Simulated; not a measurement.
# Ti2Ga3: from a guess to a relaxed structure, part 2 of 3

Where does this trial cell of Ti2Ga3 go when cell and atoms are let free?

DFT PBE, scalar-relativistic, plane waves, PAW.

**3. A loose first relaxation**

input.yaml

```yaml
crystal:
  lattice:
    - [3.95058145, 0.0, 0.0]
    - [0.0, 4.10904932, 0.0]
    - [0.0, 0.0, 5.96505977]
  atoms:
    - { symbol: Ti, position: [0.5, 0.5, 0.0] }
    - { symbol: Ti, position: [0.5, 0.0, 0.0] }
    - { symbol: Ga, position: [0.0, 0.0, 0.34839564] }
    - { symbol: Ga, position: [0.0, 0.0, 0.65160436] }
    - { symbol: Ga, position: [0.0, 0.0, 0.0] }
basis:
  ecutwfc: 420
kpoints:
  mp_grid: { grid: [4, 4, 4] }
hamiltonian:
  xc: pbe
scf:
  occupations: { method: gaussian, width: 0.1 }
  lower_state_search: "off"
output:
  forces: true
  stress: true
  eigenvalues: true
relax:
  adjacent_minimum: "off"
  f_tol: 0.04
  max_steps: 70
  cell: { stress_tol: 0.4 }
```

The run is started by

```sh
$ dft run input.yaml --threads 1 --pin off --max-ram 2560MiB --backend cpu --events-out ev --progress --plain --runs-dir out
```

Log:

```text
Warning: RAYON_NUM_THREADS=1 ignored (pool sized by the plan → 1); use --threads N
Engine: dft, x86_64-unknown-linux-gnu
Pseudopotentials: kind: paw
Pseudopotential: Ti, paw, valence charge 12, recommended cutoff 420 eV (normal), Ti.paw
Pseudopotential: Ga, paw, valence charge 13, recommended cutoff 420 eV (normal), Ga.paw
Functional definition: PBE
  parameter kappa = 0.804
  parameter beta = 0.06672455060314922
  exchange = pbe_x(kappa = kappa, mu = beta*pi^2/3)
  correlation = pbe_c(beta = beta)
Crystal: 5 atoms, lattice volume = 96.832 Å³
Basis set: ecut = 420 eV, 1867 PW (Γ), exchange–correlation on 54×60×80 points (8 copies of the dense FFT grid, shifted against one another)
Bands: 38, of which v1, the nominal top of the filled ones, is band 32 counted from 1 (31 counted from 0)
Symmetry: 8 space group operations
Space group: Pmmm (ITA 47), of the structure as read, at distance tolerance 4.6e-5 Å
k-points: 27 of 64
Non-local potential: Ti, projectors of the file, l = 0: 3, l = 1: 2, l = 2: 3, l = 3: 1
Non-local potential: Ga, projectors of the file, l = 0: 2, l = 1: 2, l = 2: 3, l = 3: 1
PAW form: soft (Blöchl's): semilocal exchange-correlation on the pseudo side does not see the compensation charge
PAW one-centre angular grid: Ti, 590 points (default); XC on 64 Gauss nodes
PAW one-centre angular grid: Ga, 590 points (default); XC on 64 Gauss nodes
Initial density: superposition of atomic densities (neutral atoms: chi_scale 0, normalization atom), corrected by the library's trained network
Initial wavefunctions: pseudopotential atomic-orbital guess
Functional: x = pbe(κ = 0.804, μ = 0.2195149727645171), c = pbe(β = 0.06672455060314922)
SCF iter   1: F=—  HF=-16335.150304 eV  |F-HF|=—  |Δ(HF+E_count)|=         —  Δρ=1.66e-2  dr2=1.40e-1  ethr=1.77e-3  ⟨swp⟩=5.8  Hψ=4188  notcnv=0
preconditioner: auto → LDOS  [metal: Δε(μ)=0.037 eV  Ē_g=13.265 eV  σ=0.100 eV  W_gap=0.21  n_scr=28 (ndim 8)  ℏωp=25.9 eV  f_vac=0.076  D(μ)=4.07/eV (n_scr^D=36)  β→1.0]
SCF iter   2: F=—  HF=-16335.138033 eV  |F-HF|=—  |Δ(HF+E_count)|=   1.23e-2  Δρ=6.34e-3  dr2=3.53e-2  ethr=2.22e-4  ⟨swp⟩=2.0  Hψ=2025  notcnv=0  defer=38
SCF iter   3: F=—  HF=-16335.133736 eV  |F-HF|=—  |Δ(HF+E_count)|=   4.30e-3  Δρ=2.90e-3  dr2=4.90e-3  ethr=5.60e-5  ⟨swp⟩=2.0  Hψ=1862  notcnv=0  defer=38
SCF iter   4: F=—  HF=-16335.130165 eV  |F-HF|=—  |Δ(HF+E_count)|=   3.57e-3  Δρ=9.43e-4  dr2=6.04e-4  ethr=7.78e-6  ⟨swp⟩=2.0  Hψ=1621  notcnv=0  defer=38
SCF iter   5: F=—  HF=-16335.129970 eV  |F-HF|=—  |Δ(HF+E_count)|=   1.96e-4  Δρ=3.72e-4  dr2=2.16e-4  ethr=9.58e-7  ⟨swp⟩=2.0  Hψ=1816  notcnv=0  defer=38
SCF iter   6: F=—  HF=-16335.129951 eV  |F-HF|=—  |Δ(HF+E_count)|=   1.83e-5  Δρ=1.16e-4  dr2=1.03e-5  ethr=3.43e-7  ⟨swp⟩=2.0  Hψ=1108  notcnv=0  defer=38
SCF iter   7: F=—  HF=-16335.130027 eV  |F-HF|=—  |Δ(HF+E_count)|=   7.60e-5  Δρ=3.55e-5  dr2=1.02e-6  ethr=1.63e-8  ⟨swp⟩=2.0  Hψ=1646  notcnv=0  defer=38
SCF iter   8: F=—  HF=-16335.130027 eV  |F-HF|=—  |Δ(HF+E_count)|=   6.01e-9  Δρ=1.35e-5  dr2=1.80e-7  ethr=1.62e-9  ⟨swp⟩=2.0  Hψ=1624  notcnv=0  defer=38
SCF iter   9: F=-16335.130027 eV  HF=-16335.130027 eV  |F-HF|=3.13e-9  |Δ(HF+E_count)|=   1.08e-8  Δρ=3.84e-6  dr2=1.60e-8  ethr=1.59e-10  ⟨swp⟩=9.3  Hψ=4400  notcnv=0
SCF 1 converged in 9 iterations: F = -16335.130027 eV  dr2 = 1.60e-8
relax step   1: F+E_penalty+E_count = -16335.13002727 eV  Δ(F+E_penalty+E_count) = +0.000e0 eV  max|allowed force component| = 1.029e1 eV/Å  Δτ_max = 0.0000 Å  P = +52.139 GPa  Ω = 96.832 Å³  (9 SCF iters, dr2 threshold 1.00e-7 eV, accepted)
Crystal: 5 atoms, lattice volume = 107.694 Å³
Basis set: ecut = 420 eV, 2101 PW (Γ), exchange–correlation on 54×60×80 points (8 copies of the dense FFT grid, shifted against one another)
Initial density: handed on by an earlier stage of this run
Initial wavefunctions: those handed on with the density
SCF iter   1: F=—  HF=-16339.313688 eV  |F-HF|=—  |Δ(HF+E_count)|=         —  Δρ=2.69e-2  dr2=2.17e0  ethr=3.10e-3  ⟨swp⟩=8.3  Hψ=4635  notcnv=0
preconditioner: auto → LDOS  [metal: Δε(μ)=0.030 eV  Ē_g=13.154 eV  σ=0.100 eV  W_gap=0.17  n_scr=28 (ndim 8)  ℏωp=24.5 eV  f_vac=0.113  D(μ)=7.41/eV (n_scr^D=82)  β→1.0]
SCF iter   2: F=—  HF=-16339.076466 eV  |F-HF|=—  |Δ(HF+E_count)|=   2.37e-1  Δρ=1.07e-2  dr2=1.41e-1  ethr=3.10e-3  ⟨swp⟩=2.5  Hψ=1394  notcnv=0  defer=35
SCF iter   3: F=—  HF=-16339.082989 eV  |F-HF|=—  |Δ(HF+E_count)|=   6.52e-3  Δρ=6.37e-3  dr2=4.00e-2  ethr=2.23e-4  ⟨swp⟩=2.0  Hψ=1912  notcnv=0  defer=35
SCF iter   4: F=—  HF=-16339.069249 eV  |F-HF|=—  |Δ(HF+E_count)|=   1.37e-2  Δρ=2.40e-3  dr2=4.59e-3  ethr=6.35e-5  ⟨swp⟩=2.0  Hψ=1832  notcnv=0  defer=35
SCF iter   5: F=—  HF=-16339.066952 eV  |F-HF|=—  |Δ(HF+E_count)|=   2.30e-3  Δρ=7.35e-4  dr2=7.06e-4  ethr=7.28e-6  ⟨swp⟩=2.0  Hψ=1647  notcnv=0  defer=35
SCF iter   6: F=—  HF=-16339.066914 eV  |F-HF|=—  |Δ(HF+E_count)|=   3.81e-5  Δρ=1.99e-4  dr2=5.27e-5  ethr=1.12e-6  ⟨swp⟩=2.1  Hψ=1413  notcnv=0  defer=35
SCF iter   7: F=—  HF=-16339.066995 eV  |F-HF|=—  |Δ(HF+E_count)|=   8.09e-5  Δρ=6.69e-5  dr2=4.85e-6  ethr=8.36e-8  ⟨swp⟩=2.4  Hψ=1763  notcnv=0  defer=35
SCF iter   8: F=-16339.066995 eV  HF=-16339.066995 eV  |F-HF|=7.64e-8  |Δ(HF+E_count)|=   8.35e-7  Δρ=1.76e-5  dr2=2.26e-7  ethr=7.94e-10  ⟨swp⟩=9.5  Hψ=5494  notcnv=0
SCF 2 converged in 8 iterations: F = -16339.066995 eV  dr2 = 2.26e-7
relax step   2: F+E_penalty+E_count = -16339.06699532 eV  Δ(F+E_penalty+E_count) = -3.937e0 eV  max|allowed force component| = 1.926e0 eV/Å  Δτ_max = 0.0673 Å  P = +30.666 GPa  Ω = 107.694 Å³  energy of the carried Pulay correction = -4.590e-3 eV  (8 SCF iters, dr2 threshold 5.00e-7 eV, accepted)
Crystal: 5 atoms, lattice volume = 118.460 Å³
Basis set: ecut = 420 eV, 2285 PW (Γ), exchange–correlation on 54×60×80 points (8 copies of the dense FFT grid, shifted against one another)
iter 1 solved again at ethr=2.84e-3 eV; its pass at ethr=3.10e-3 eV (dr2=1.79e0 eV) is discarded
SCF iter   1: F=—  HF=-16341.137049 eV  |F-HF|=—  |Δ(HF+E_count)|=         —  Δρ=2.15e-2  dr2=1.79e0  ethr=2.84e-3  ⟨swp⟩=1.0  Hψ=5791  notcnv=0
preconditioner: auto → LDOS  [metal: Δε(μ)=0.060 eV  Ē_g=12.810 eV  σ=0.100 eV  W_gap=0.32  n_scr=36 (ndim 8)  ℏωp=23.4 eV  f_vac=0.125  D(μ)=5.07/eV (n_scr^D=36)  β→1.0]
SCF iter   2: F=—  HF=-16340.911000 eV  |F-HF|=—  |Δ(HF+E_count)|=   2.26e-1  Δρ=6.49e-3  dr2=4.57e-2  ethr=2.84e-3  ⟨swp⟩=3.0  Hψ=1397  notcnv=0
SCF iter   3: F=—  HF=-16340.916836 eV  |F-HF|=—  |Δ(HF+E_count)|=   5.84e-3  Δρ=3.07e-3  dr2=1.23e-2  ethr=7.25e-5  ⟨swp⟩=2.0  Hψ=2017  notcnv=0  defer=36
SCF iter   4: F=—  HF=-16340.914404 eV  |F-HF|=—  |Δ(HF+E_count)|=   2.43e-3  Δρ=1.79e-3  dr2=3.21e-3  ethr=1.95e-5  ⟨swp⟩=3.0  Hψ=2198  notcnv=0  defer=36
SCF iter   5: F=—  HF=-16340.912895 eV  |F-HF|=—  |Δ(HF+E_count)|=   1.51e-3  Δρ=4.83e-4  dr2=3.80e-4  ethr=5.09e-6  ⟨swp⟩=2.0  Hψ=1588  notcnv=0  defer=36
SCF iter   6: F=—  HF=-16340.912957 eV  |F-HF|=—  |Δ(HF+E_count)|=   6.22e-5  Δρ=1.05e-4  dr2=1.69e-5  ethr=6.04e-7  ⟨swp⟩=2.0  Hψ=1580  notcnv=0  defer=36
SCF iter   7: F=—  HF=-16340.912964 eV  |F-HF|=—  |Δ(HF+E_count)|=   6.89e-6  Δρ=6.87e-5  dr2=7.19e-6  ethr=2.68e-8  ⟨swp⟩=2.0  Hψ=1779  notcnv=0  defer=35
SCF iter   8: F=-16340.912964 eV  HF=-16340.912964 eV  |F-HF|=2.70e-7  |Δ(HF+E_count)|=   3.70e-7  Δρ=1.81e-5  dr2=3.48e-7  ethr=7.94e-10  ⟨swp⟩=8.7  Hψ=5807  notcnv=0
SCF 3 converged in 8 iterations: F = -16340.912964 eV  dr2 = 3.48e-7
relax step   3: F+E_penalty+E_count = -16340.91296420 eV  Δ(F+E_penalty+E_count) = -1.846e0 eV  max|allowed force component| = 7.599e-1 eV/Å  Δτ_max = 0.0164 Å  P = +18.320 GPa  Ω = 118.460 Å³  energy of the carried Pulay correction = -8.686e-3 eV  (8 SCF iters, dr2 threshold 5.00e-7 eV, accepted)
[... from here on, the SCF cycles and remarks between the steps are left out ...]
relax step   4: F+E_penalty+E_count = -16342.03246763 eV  Δ(F+E_penalty+E_count) = -1.120e0 eV  max|allowed force component| = 2.554e-1 eV/Å  Δτ_max = 0.0123 Å  P = +8.995 GPa  Ω = 130.251 Å³  energy of the carried Pulay correction = -1.273e-2 eV  (8 SCF iters, dr2 threshold 5.00e-7 eV, accepted)
relax step   5: F+E_penalty+E_count = -16342.50065134 eV  Δ(F+E_penalty+E_count) = -4.682e-1 eV  max|allowed force component| = 8.984e-2 eV/Å  Δτ_max = 0.0093 Å  P = +2.425 GPa  Ω = 141.837 Å³  energy of the carried Pulay correction = -1.633e-2 eV  (8 SCF iters, dr2 threshold 5.00e-7 eV, accepted)
relax step   6: F+E_penalty+E_count = -16342.52969999 eV  Δ(F+E_penalty+E_count) = -2.905e-2 eV  max|allowed force component| = 1.358e-1 eV/Å  Δτ_max = 0.0172 Å  P = -1.645 GPa  Ω = 149.377 Å³  energy of the carried Pulay correction = -1.849e-2 eV  (7 SCF iters, dr2 threshold 5.00e-7 eV, accepted)
relax step   7: F+E_penalty+E_count = -16342.56201648 eV  Δ(F+E_penalty+E_count) = -3.232e-2 eV  max|allowed force component| = 5.850e-3 eV/Å  Δτ_max = 0.0105 Å  P = +0.452 GPa  Ω = 145.407 Å³  energy of the carried Pulay correction = -1.737e-2 eV  (7 SCF iters, dr2 threshold 5.00e-7 eV, accepted)
relax step   8: F+E_penalty+E_count = -16342.56301614 eV  Δ(F+E_penalty+E_count) = -9.997e-4 eV  max|allowed force component| = 1.833e-2 eV/Å  Δτ_max = 0.0003 Å  P = -0.033 GPa  Ω = 146.323 Å³  energy of the carried Pulay correction = -1.763e-2 eV  (6 SCF iters, dr2 threshold 5.00e-7 eV, accepted)
relax step   9: F+E_penalty+E_count = -16342.88694093 eV  Δ(F+E_penalty+E_count) = -3.239e-1 eV  max|allowed force component| = 2.957e-2 eV/Å  Δτ_max = 0.0000 Å  P = +3.565 GPa  Ω = 146.323 Å³  stress off target by 5.27e0 GPa  SCF on the basis re-selected at this cell (its energy is not comparable with the rows above)  (10 SCF iters)
relax step  10: F+E_penalty+E_count = -16343.01157524 eV  Δ(F+E_penalty+E_count) = -1.246e-1 eV  max|allowed force component| = 1.082e-2 eV/Å  Δτ_max = 0.0065 Å  P = +1.686 GPa  Ω = 153.023 Å³  energy of the carried Pulay correction = -1.372e-3 eV  (7 SCF iters, dr2 threshold 5.00e-7 eV, accepted)
relax step  11: F+E_penalty+E_count = -16343.05586970 eV  Δ(F+E_penalty+E_count) = -4.429e-2 eV  max|allowed force component| = 7.667e-3 eV/Å  Δτ_max = 0.0042 Å  P = +0.224 GPa  Ω = 159.543 Å³  energy of the carried Pulay correction = -3.364e-3 eV  (7 SCF iters, dr2 threshold 5.00e-7 eV, accepted)
Basis set: ecut = 420 eV, 3119 PW (Γ), exchange–correlation on 72×60×100 points (8 copies of the dense FFT grid, shifted against one another)
iter 1 solved again at ethr=4.57e-7 eV; its pass at ethr=3.10e-3 eV (dr2=2.88e-4 eV) is discarded
SCF iter   1: F=—  HF=-16343.027489 eV  |F-HF|=—  |Δ(HF+E_count)|=         —  Δρ=7.71e-4  dr2=2.79e-4  ethr=4.57e-7  ⟨swp⟩=3.0  Hψ=6455  notcnv=0
preconditioner: auto → LDOS  [metal: Δε(μ)=0.030 eV  Ē_g=11.765 eV  σ=0.100 eV  W_gap=0.17  n_scr=36 (ndim 8)  ℏωp=20.2 eV  f_vac=0.171  D(μ)=4.69/eV (n_scr^D=36)  β→1.0]
SCF iter   2: F=—  HF=-16343.057789 eV  |F-HF|=—  |Δ(HF+E_count)|=   3.03e-2  Δρ=1.99e-4  dr2=2.83e-4  ethr=4.43e-7  ⟨swp⟩=2.9  Hψ=1298  notcnv=0
SCF iter   3: F=—  HF=-16343.057404 eV  |F-HF|=—  |Δ(HF+E_count)|=   3.85e-4  Δρ=1.02e-4  dr2=4.65e-5  ethr=4.43e-7  ⟨swp⟩=1.9  Hψ=1070  notcnv=0
SCF iter   4: F=—  HF=-16343.057737 eV  |F-HF|=—  |Δ(HF+E_count)|=   3.33e-4  Δρ=5.16e-5  dr2=9.73e-6  ethr=7.38e-8  ⟨swp⟩=2.0  Hψ=1380  notcnv=0
SCF iter   5: F=—  HF=-16343.057761 eV  |F-HF|=—  |Δ(HF+E_count)|=   2.39e-5  Δρ=1.86e-5  dr2=6.15e-7  ethr=1.54e-8  ⟨swp⟩=2.0  Hψ=1646  notcnv=0
SCF iter   6: F=—  HF=-16343.057760 eV  |F-HF|=—  |Δ(HF+E_count)|=   7.32e-7  Δρ=4.71e-6  dr2=4.77e-8  ethr=9.76e-10  ⟨swp⟩=2.0  Hψ=1653  notcnv=0
SCF iter   7: F=—  HF=-16343.057760 eV  |F-HF|=—  |Δ(HF+E_count)|=   1.44e-8  Δρ=1.96e-6  dr2=1.48e-8  ethr=7.57e-11  ⟨swp⟩=2.0  Hψ=1656  notcnv=0
SCF iter   8: F=-16343.057760 eV  HF=-16343.057760 eV  |F-HF|=9.09e-12  |Δ(HF+E_count)|=   3.22e-9  Δρ=7.13e-7  dr2=1.35e-9  ethr=5.08e-12  ⟨swp⟩=3.1  Hψ=3810  notcnv=0
SCF 12 converged in 8 iterations: F = -16343.057760 eV  dr2 = 1.35e-9
relax step  12: F+E_penalty+E_count = -16343.05776039 eV  Δ(F+E_penalty+E_count) = -1.891e-3 eV  max|allowed force component| = 7.340e-3 eV/Å  Δτ_max = 0.0000 Å  P = +0.189 GPa  Ω = 159.543 Å³  stress off target by 3.43e-1 GPa  SCF on the basis re-selected at this cell (its energy is not comparable with the rows above)  (8 SCF iters)
basis re-selected at this cell: Δ(F+E_penalty+E_count) = -1.891e-3 eV, ΔP = -0.035 GPa vs the last step (what re-selecting the basis moved, of the pressure what is left beyond the Pulay correction that the steps carried, after the strain that the cell walked since its last selection, with what the two solves' SCF thresholds leave and, on support functions, any second-order correction that the steps lacked; it is no measure of the basis error at this ecutwfc). The dense FFT grid was sized anew with the basis: this SCF ran on 36×30×50 points, the steps before it on 32×30×48, so part of this shift can come from that change (see relax.cell in the input reference). This SCF's stress stands 3.43e-1 GPa from its target on what of the cell is left free (relax.cell.stress_tol is 4.00e-1 GPa) and its largest allowed force component is 7.34e-3 eV/Å (relax.f_tol is 4.00e-2 eV/Å): within both
SCF converged after 8 iterations
Free energy (F): -16343.057760 eV
Harris-Foulkes:  -16343.057760 eV  (|F-HF|=9.09e-12)
Internal energy: -16343.034139 eV  (E = F + TS)
E sigma→0 (E₀):  -16343.045949 eV
Entropy (-TS):   -0.023622 eV (-4.724 meV/atom)
Fermi energy:    4.686441 eV
--- Per-component energies (eV) ---
  E_band       = -818.378457
  E_kinetic    = 892.951940
  E_local      = -10994.959342  (includes V_loc(G=0)·N_el)
  E_nonlocal   = 1288.846677
  E_hartree    = 4985.398654
  E_xc         = -399.099997
  E_vxc        = -412.823491  (∫ρ·V_xc dr)
  E_paw        = -8054.812544  (= ΣΔE_a)
  E_vpaw       = -1563.192450  (= ΣTr[D̂ρ^β])
  E_aug_tail   = -0.000091  (compensation charges beyond the density's cutoff)
  E_ewald      = -4061.359435
  E_smearing   = -0.023622  (= −TS)
  E_closure    = 0.000000  (closes the sum)
  Σ components = -16343.057760   (vs F -16343.057760, Δ=0.00e0)
--- Forces (eV/Å), atoms counted from 1 ---
  atom   1  Ti     0.00000000     0.00000000     0.00000000
  atom   2  Ti     0.00000000     0.00000000     0.00000000
  atom   3  Ga     0.00000000     0.00000000     0.00734022
  atom   4  Ga    -0.00000000    -0.00000000    -0.00734022
  atom   5  Ga    -0.00000000     0.00000000     0.00000000
  max |Σ_I F_I| component: 8.67e-19 eV/Å
--- Stress (GPa, compression-positive) ---
        0.343115      -0.000000      -0.000000
       -0.000000      -0.044170       0.000000
       -0.000000       0.000000       0.268279
  P = ⅓ Tr σ = 0.1891 GPa (1.891 kbar)
--- Band table (eV; the first three rows and the last of 27) ---
  k-point 0: bands = ["-52.1851", "-51.2795", "-29.4551", "-28.5990", "-28.5508", "-27.7733", "-27.7416", "-26.3653", "-10.7976", "-10.4712", "-10.4076", "-10.3851", "-10.3806", "-10.3719", "-10.3640", "-10.3565", "-10.3135", "-10.2254", "-9.9070", "-9.8486", "-9.8480", "-9.8407", "-9.8218", "-3.5749", "-0.6360", "-0.6279", "2.9080", "3.2510", "3.3336", "3.9255", "4.4633", "4.5139", "5.1179", "5.7993", "6.6394", "6.8872", "7.3207", "7.8483"]
  k-point 1: bands = ["-52.1851", "-51.2795", "-29.4551", "-28.5990", "-28.5508", "-27.7733", "-27.7416", "-26.3653", "-10.7386", "-10.4955", "-10.4376", "-10.3958", "-10.3800", "-10.3789", "-10.3572", "-10.3314", "-10.3229", "-10.2732", "-9.9011", "-9.8491", "-9.8486", "-9.8323", "-9.7985", "-3.4455", "-1.8118", "0.9501", "2.9097", "3.2511", "3.3229", "4.0105", "4.3331", "4.3969", "5.2893", "5.5454", "6.0604", "6.5029", "7.2364", "7.2414"]
  k-point 2: bands = ["-52.1851", "-51.2795", "-29.4551", "-28.5990", "-28.5508", "-27.7733", "-27.7416", "-26.3653", "-10.6207", "-10.5187", "-10.5128", "-10.4574", "-10.3800", "-10.3793", "-10.3586", "-10.3579", "-10.3055", "-10.2423", "-9.8996", "-9.8580", "-9.8485", "-9.8436", "-9.7590", "-3.2369", "-2.3724", "2.8052", "2.8498", "2.9215", "3.2512", "3.3128", "4.1912", "4.2344", "5.1098", "5.5487", "5.9344", "6.3723", "6.6383", "7.0802"]
  k-point 26: bands = ["-52.0581", "-51.4270", "-28.5420", "-28.4875", "-28.1880", "-27.8449", "-27.8156", "-27.7897", "-10.6195", "-10.5163", "-10.5159", "-10.4560", "-10.3819", "-10.3737", "-10.3598", "-10.3529", "-10.3070", "-10.2433", "-9.8599", "-9.8517", "-9.8429", "-9.8379", "-9.7493", "-2.3423", "-1.8932", "2.4406", "2.5661", "2.9063", "3.8518", "3.9315", "3.9344", "5.0779", "5.1009", "5.3579", "5.7111", "5.9885", "6.0012", "6.1130"]
--- Relaxed structure (10 steps of the walk, 10 accepted, 2 SCFs on fresh bases) ---
  F+E_penalty+E_count = -16343.05776039 eV   max|allowed force component| = 7.340e-3 eV/Å   (the final SCF, on the basis selected at the relaxed cell)
  cell:  # Å, volume = 159.5434 Å³
    - [4.966600961634394, 1.594764352403599e-33, 3.3360900366384674e-32]
    - [1.6587344067553015e-33, 4.4322593913227335, 2.0734180084441267e-33]
    - [5.837774723266144e-32, 3.0099571422432043e-33, 7.247605234446498]
  atoms:
    - { symbol: Ti, position: [0.5, 0.5, 0.0] }
    - { symbol: Ti, position: [0.5, -1.8308769886579042e-38, 0.0] }
    - { symbol: Ga, position: [-1.0077394307931289e-34, 2.746315482995409e-38, 0.3278416717101298] }
    - { symbol: Ga, position: [2.831332099819594e-34, 2.746315482995409e-38, 0.6721583282898702] }
    - { symbol: Ga, position: [1.0784718938207551e-33, -1.830876988661368e-38, -1.4705135518812204e-53] }
```

It took 54 s on 1 thread of Intel Xeon 6975P-C (Granite Rapids), shared host; peak memory 0.54 GiB.

Step by step:

```csv
step,energy from step 1 (eV/cell),largest force component (eV/Å),pressure (GPa),volume (Å³)
1,0.0000,10.2903,52.14,96.83
2,-3.9370,1.9258,30.67,107.69
3,-5.7829,0.7599,18.32,118.46
4,-6.9024,0.2554,9.00,130.25
5,-7.3706,0.0898,2.43,141.84
6,-7.3997,0.1358,-1.64,149.38
7,-7.4320,0.0059,0.45,145.41
8,-7.4330,0.0183,-0.03,146.32
9,-7.7569,0.0296,3.57,146.32
10,-7.8815,0.0108,1.69,153.02
11,-7.9258,0.0077,0.22,159.54
12,-7.9277,0.0073,0.19,159.54
```

Step 1 is the start. Steps 9, 12 each repeat the geometry before them on a plane-wave basis chosen anew, so the energy can jump there without any move.

|  | before | after | change |
| --- | --- | --- | --- |
| a (Å) | 3.951 | 4.967 | +25.7 % |
| b (Å) | 4.109 | 4.432 | +7.9 % |
| c (Å) | 5.965 | 7.248 | +21.5 % |
| volume (Å³/atom) | 19.37 | 31.91 | +64.8 % |
| shortest distance (Å) | 1.809 | 2.216 | +22.5 % |
| space group (0.01 Å) | Pmmm | Pmmm | same |

The run keeps the 8 symmetry operations of the start, so it could not have lowered the symmetry.

**4. Spin check on a coarse mesh**

input.yaml

```yaml
crystal:
  lattice:
    - [4.4322593913, 0.0, 0.0]
    - [0.0, 4.9666009616, 0.0]
    - [0.0, 0.0, 7.2476052344]
  atoms:
    - { symbol: Ti, position: [0.5, 0.5, 0.0], spin: 1.0 }
    - { symbol: Ti, position: [0.0, 0.5, 0.0], spin: 1.0 }
    - { symbol: Ga, position: [0.0, 0.0, 0.3278416717] }
    - { symbol: Ga, position: [0.0, 0.0, 0.6721583283] }
    - { symbol: Ga, position: [0.0, 0.0, 0.0] }
basis:
  ecutwfc: 420
kpoints:
  mp_grid: { grid: [4, 4, 4] }
hamiltonian:
  xc: pbe
scf:
  occupations: { method: gaussian, width: 0.1 }
  lower_state_search: "off"
output:
  forces: true
  stress: true
  eigenvalues: true
  populations: true
magnetization:
  spin_polarized: true
```

The run is started by

```sh
$ dft run input.yaml --threads 1 --pin off --max-ram 2560MiB --backend cpu --events-out ev --progress --plain --runs-dir out
```

Log (excerpt; [...] marks lines left out):

```text
[...]
SCF converged after 23 iterations
Magnetization: -0.0000 μB (31.5000 up, 31.5000 down)
Absolute magnetization: 0.0000 μB (∫|ρ↑−ρ↓|, with the PAW one-centre terms)
Spin contamination: 0.0000 ħ² per cell (⟨S²⟩ above its minimum at these occupations)
[...]
        0.000000       0.343037       0.000000
       -0.000000       0.000000       0.268254
  P = ⅓ Tr σ = 0.1890 GPa (1.890 kbar)
--- Band table (eV; the first three rows and the last of 54) ---
[...]
--- Löwdin populations: 5 sites ---
  site symbol       q [e]    m [muB]
     0     Ti     11.3379    -0.0000
     1     Ti     11.5047    -0.0000
     2     Ga     13.1112    -0.0000
     3     Ga     13.1112    -0.0000
     4     Ga     13.7486    -0.0000
  spilling = 0.002960 (of n_electrons = 63.000000)
```

It took 23 s on 1 thread of Intel Xeon 6975P-C (Granite Rapids), shared host; peak memory 0.6 GiB.

By site:

```tsv
atom	Löwdin electrons
Ti1	11.34
Ti2	11.50
Ga3	13.11
Ga4	13.11
Ga5	13.75
```

The Löwdin counts miss 0.19 of the 63 electrons, which the atomic orbitals do not span, so they are no charges.

The same cell is solved with trial moments on Ti. The largest site moment that stays is 0.00 μB and the cell's total 0.00 μB. The workflow keeps spin only above 0.25 μB on a site, so the next run goes without spin.

(Part 2 of 3 ends here.)
